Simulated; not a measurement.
# YbNi2 (Fd-3m): from the first guess to the electronic structure

Method: DFT PBE+U (U_eff = 6 eV on Yb 4f), scalar-relativistic, plane waves, PAW.

These runs use a low cutoff (300 eV) and a coarse mesh on purpose, to show what cheap settings give: their numbers aren't properties of the material.

## Step 1: Starting point

The structure is cubic, space group Fd-3m (No. 227). The conventional cell has a = 7.099 Å, b = 7.099 Å, c = 7.099 Å, α = 90.00°, β = 90.00°, γ = 90.00°. Yb (site symmetry -43m) is surrounded by 12 Ni at 2.94 Å and 4 Yb at 3.07 Å. Ni (site symmetry -3m) is surrounded by 6 Ni at 2.51 Å.

Coordinates:

```cif
data_structure
_symmetry_space_group_name_H-M 'Fd-3m:1'
_symmetry_Int_Tables_number 227
_cell_length_a 7.0990
_cell_length_b 7.0990
_cell_length_c 7.0990
_cell_angle_alpha 90.000
_cell_angle_beta 90.000
_cell_angle_gamma 90.000
_cell_volume 357.76
loop_
_atom_site_label
_atom_site_type_symbol
_atom_site_symmetry_multiplicity
_atom_site_Wyckoff_symbol
_atom_site_fract_x
_atom_site_fract_y
_atom_site_fract_z
_atom_site_occupancy
Yb1 Yb 8 b 0.00000 0.00000 0.50000 1
Ni1 Ni 16 c 0.12500 0.12500 0.12500 1
```

The moments start at Ni 0.80 μB.

## Step 2: A coarse mesh, to find the state of the open shells

input.yaml reads:

```yaml
crystal:
  lattice:
    - [0.0, 3.5495, 3.5495]
    - [3.5495, 0.0, 3.5495]
    - [3.5495, 3.5495, 0.0]
  atoms:
    - { symbol: Yb, position: [0.0, 0.0, 0.0] }
    - { symbol: Yb, position: [0.25, 0.25, 0.25] }
    - { symbol: Ni, position: [0.625, 0.625, 0.625], spin: 0.8 }
    - { symbol: Ni, position: [0.125, 0.625, 0.625], spin: 0.8 }
    - { symbol: Ni, position: [0.625, 0.625, 0.125], spin: 0.8 }
    - { symbol: Ni, position: [0.625, 0.125, 0.625], spin: 0.8 }
basis:
  ecutwfc: 300
  ecutrho_ratio: 4
kpoints:
  mp_grid: { grid: [4, 4, 4] }
hamiltonian:
  xc: pbe
  hubbard: { sites: [{ species: Yb, l: f, u_eff: 6.0 }] }
scf:
  occupations: { method: gaussian, width: 0.05 }
output:
  forces: true
  stress: true
  eigenvalues: true
  populations: true
  hubbard: { sites: [{ species: Yb, l: f }] }
magnetization:
  spin_polarized: true
```

Command:

```
> dft run input.yaml --threads 2 --pin off --max-ram 5120MiB --backend cpu --events-out ev --progress --plain --runs-dir out
```

**Question.** How long does this run take on 2 threads of Arm Neoverse V1, shared host, and how much memory does it need?

About 14 s, with a peak of 0.42 GiB.
